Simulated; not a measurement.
# GaSbN2: the cost of one run

Computed with an electronic-structure code (DFT PBE+D3(BJ), scalar-relativistic, plane waves, PAW, unless a step's input says otherwise).

13 further runs of the same task are left out: 13 set aside as unsound or not needed.

## 1. The starting structure

The structure is trigonal, space group P3m1 (No. 156). Conventional cell: a = 4.349 Å, b = 4.349 Å, c = 18.705 Å, α = 90.00°, β = 90.00°, γ = 120.00°. Ga (site symmetry 3m) has 3 Sb at 2.61 Å and 1 N at 2.69 Å as nearest neighbours. Sb (site symmetry 3m) has 3 Ga at 2.61 Å as nearest neighbours. N (site symmetry 3m) has 1 N at 1.12 Å as nearest neighbours.

As a file:

```
CELL_PARAMETERS angstrom
4.34917 0.00000 0.00000
-2.17458 3.76649 0.00000
0.00000 0.00000 18.70515
ATOMIC_POSITIONS crystal
Ga 0.33333 0.66667 0.25154
Sb 0.66667 0.33333 0.21384
N 0.33333 0.66667 0.39535
N 0.33333 0.66667 0.45523
```

This is the geometry of the first run shown, built on a cell relaxed beforehand with the same method.

## 2. The scan

Atoms count from 1 in the order of the input.

N2 stands on one site of a rigid substrate while its tilt and height are varied at a fixed bond length.

The axes are (1) tilt of the N3-N4 axis from the surface normal: 7 values from 0 to 90 °; (2) height of N3 above the plane of Ga1: 6 values from 1.64 to 3.19 Å.

Nothing else is relaxed. Points are written as (first, second).

## 3. The run at (0°, 2.69 Å)

The cell repeats along c, and a dipole correction in the vacuum removes the field between the copies.

input.yaml

```yaml
crystal:
  lattice:
    - [4.3491655207, 0.0, 0.0]
    - [-2.1745827604, 3.7664878262, 0.0]
    - [0.0, 0.0, 18.7051453226]
  atoms:
    - { symbol: Ga, position: [0.3333333333, 0.6666666667, 0.2515428371] }
    - { symbol: Sb, position: [0.6666666667, 0.3333333333, 0.2138449037] }
    - { symbol: "N", position: [0.3333333333, 0.6666666667, 0.3953535348] }
    - { symbol: "N", position: [0.3333333333, 0.6666666667, 0.4552301079] }
basis:
  ecutwfc: 420
kpoints:
  mp_grid: { grid: [6, 6, 1] }
hamiltonian:
  xc: pbe
  pseudopotentials: { kind: paw, paw: { folder: soft_1 } }
  dispersion: d3bj
scf:
  occupations: { method: gaussian, width: 0.05 }
output:
  forces: true
  eigenvalues: true
efield:
  axis: 3
  dipole_correction: true
  ramp_width: 0.04
```

Command:

```console
$ dft run input.yaml --threads 1 --pin off --max-ram 3072MiB --backend cpu --events-out ev --progress --plain --runs-dir out
```

What time and memory should one allow on 1 thread of Arm Neoverse V1, shared host?

About 6.3 s, with a peak of 0.42 GiB.
